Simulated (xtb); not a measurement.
# GFN1-xTB run of C2H5F2Si (SMILES CC[Si](F)F)

Wanted: a structure relaxation of C2H5F2Si. 

Program for the calculation: xtb 6.7.1.

1 further run of the same task is left out (set aside as unsound or not needed).

### 1 The molecule

The species is C2H5F2Si (10 atoms), meant as a doublet with charge 0. As SMILES, `CC[Si](F)F`. All atoms were displaced at random from a relaxed shape. The run starts from this shape.

Bond lengths: C1–C2 1.547 Å, C2–Si3 1.908 Å, Si3–F4 1.773 Å, Si3–F5 1.650 Å, C1–H6 1.024 Å, C1–H7 0.991 Å, C1–H8 1.187 Å, C2–H9 0.951 Å, C2–H10 1.174 Å. Some angles: C1–C2–Si3 109.6°, C2–Si3–F4 109.7°, C2–Si3–F5 110.4°, F4–Si3–F5 98.0°, C1–C2–H9 115.4°, C1–C2–H10 109.8°, Si3–C2–H9 114.7°, Si3–C2–H10 100.8°, C2–C1–H6 115.3°, C2–C1–H7 114.6°.

### 2 A geometry optimisation at GFN1-xTB

Contents of xcontrol:

```
$opt
   engine=inertial
$end
```

Contents of struc.xyz:

```xyz
10

C     -1.03118     0.25033     0.81426
C      0.09282     0.58307    -0.19502
Si     0.50763    -0.96819    -1.22550
F      1.18753    -2.22226    -0.17252
F      1.84435    -0.70118    -2.15491
H     -1.96070     0.11942     0.40546
H     -0.81347    -0.48081     1.44686
H     -1.01227     1.25922     1.43962
H     -0.03910     1.37515    -0.70530
H      1.10533     0.74491     0.37653
```

On the command line:

```console
$ xtb --gfn 1 -o tight -I xcontrol --uhf 1 -- struc.xyz > xtb.out
```

Output:

```text
* xtb version 6.7.1
[...]
          :  # basis functions                  36          :
[...]
          :  # electrons                        31          :
[...]
          :  Hamiltonian                  GFN1-xTB          :
[...]
          :  net charge                          0          :
          :  unpaired electrons                  1          :
[...]
   *** convergence criteria satisfied after 10 iterations ***
[...]
   *** GEOMETRY OPTIMIZATION CONVERGED AFTER 96 CYCLES ***
[...]
   *** convergence criteria satisfied after 3 iterations ***
[...]
         ::                     SUMMARY                     ::
         :::::::::::::::::::::::::::::::::::::::::::::::::::::
         :: total energy             -19.145421338893 Eh    ::
         :: gradient norm              0.000269518440 Eh/a0 ::
         :: HOMO-LUMO gap              5.023158809293 eV    ::
         ::.................................................::
         :: SCC energy               -19.265405320589 Eh    ::
         :: -> electrostatic           0.026981165889 Eh    ::
         :: repulsion energy           0.122934767859 Eh    ::
         :: dispersion energy         -0.002950786163 Eh    ::
         :: halogen bond corr.         0.000000000000 Eh    ::
         :: add. restraining           0.000000000000 Eh    ::
         :: total charge               0.000000000000 e     ::
         :::::::::::::::::::::::::::::::::::::::::::::::::::::
[...]
        16        1.0000           -0.3415037              -9.2928 (HOMO)
        17                         -0.1569060              -4.2696 (LUMO)
[...]
     #   Z sym  total        # sym  WBO       # sym  WBO       # sym  WBO
 ---------------------------------------------------------------------------
     1   6 C    3.997 --     2 C    1.008     6 H    0.987     7 H    0.985
                             8 H    0.981
     2   6 C    3.943 --     1 C    1.008     3 Si   0.982     9 H    0.956
                            10 H    0.940
     3  14 Si   3.619 --     5 F    1.251     4 F    1.250     2 C    0.982
     4   9 F    1.307 --     3 Si   1.250
     5   9 F    1.307 --     3 Si   1.251
     6   1 H    1.008 --     1 C    0.987
     7   1 H    1.005 --     1 C    0.985
     8   1 H    1.009 --     1 C    0.981
     9   1 H    1.012 --     2 C    0.956
    10   1 H    1.005 --     2 C    0.940
 ---------------------------------------------------------------------------
[...]
          | TOTAL ENERGY              -19.145421338893 Eh   |
          | GRADIENT NORM               0.000269518440 Eh/α |
          | HOMO-LUMO GAP               5.023158809293 eV   |
           -------------------------------------------------
[...]
```

Standard error:

```text
normal termination of xtb
```

It also wrote xtbopt.xyz:

```text
10
 energy: -19.145421338893 gnorm: 0.000269518440 xtb: 6.7.1
C           -0.98168877627643        0.33204743381571        0.85895148018373
C            0.14760808356106        0.50553887167584       -0.15979273909691
Si           0.55278241683774       -1.07806707896298       -1.26559750240277
F            1.10531249703551       -2.15821935908960       -0.21640079238471
F            1.84368577879887       -0.62484635882648       -2.10220899251457
H           -1.93662025456598        0.16104226866866        0.35929665084954
H           -0.78571098576014       -0.51149541341996        1.52223754684527
H           -1.07170006863944        1.23281487888263        1.47022691602583
H           -0.07388937524822        1.36093660162716       -0.80549605410972
H            1.08116068425702        0.73990815562901        0.36826348660432
```

Wall time 2.5 s (1 thread of Intel Xeon at 2.50GHz (Skylake/Cascade Lake), shared host).

Step by step:

```csv
step,energy from the first frame kept (eV)
0,0.0000
4,-0.9698
8,-1.1534
12,-1.2008
16,-1.2750
20,-1.3025
24,-1.3122
28,-1.3245
32,-1.3429
36,-1.3526
40,-1.3536
44,-1.3552
48,-1.3564
52,-1.3573
56,-1.3575
60,-1.3576
64,-1.3578
68,-1.3580
72,-1.3581
76,-1.3582
80,-1.3584
84,-1.3587
88,-1.3589
92,-1.3592
96,-1.3594
```

After the run. Bond lengths: C1–C2 1.531 Å, C2–Si3 1.974 Å, Si3–F4 1.604 Å, Si3–F5 1.604 Å, C1–H6 1.091 Å, C1–H7 1.091 Å, C1–H8 1.092 Å, C2–H9 1.094 Å, C2–H10 1.098 Å. Some angles: C1–C2–Si3 115.7°, C2–Si3–F4 104.2°, C2–Si3–F5 103.3°, F4–Si3–F5 104.7°, C1–C2–H9 109.4°, C1–C2–H10 109.4°, Si3–C2–H9 109.8°, Si3–C2–H10 105.4°, C2–C1–H6 111.0°, C2–C1–H7 111.1°.

### 3 Results

Level: GFN1-xTB.

| quantity | value |
| --- | --- |
| total energy at the end | -19.14542 Eh |
| dipole moment | 2.26 D |
| HOMO energy (partly filled) | -9.29 eV |
| LUMO energy | -4.27 eV |
| dispersion energy | -7.75 kJ/mol |

At the final geometry: Bond lengths: C1–C2 1.531 Å, C2–Si3 1.974 Å, Si3–F4 1.604 Å, Si3–F5 1.604 Å, C1–H6 1.091 Å, C1–H7 1.091 Å, C1–H8 1.092 Å, C2–H9 1.094 Å, C2–H10 1.098 Å. Some angles: C1–C2–Si3 115.7°, C2–Si3–F4 104.2°, C2–Si3–F5 103.3°, F4–Si3–F5 104.7°, C1–C2–H9 109.4°, C1–C2–H10 109.4°, Si3–C2–H9 109.8°, Si3–C2–H10 105.4°, C2–C1–H6 111.0°, C2–C1–H7 111.1°. The optimisation took 96 steps and changed the energy by -1.359 eV. Mulliken charges run from -0.24 on F5 to +0.48 on Si3.
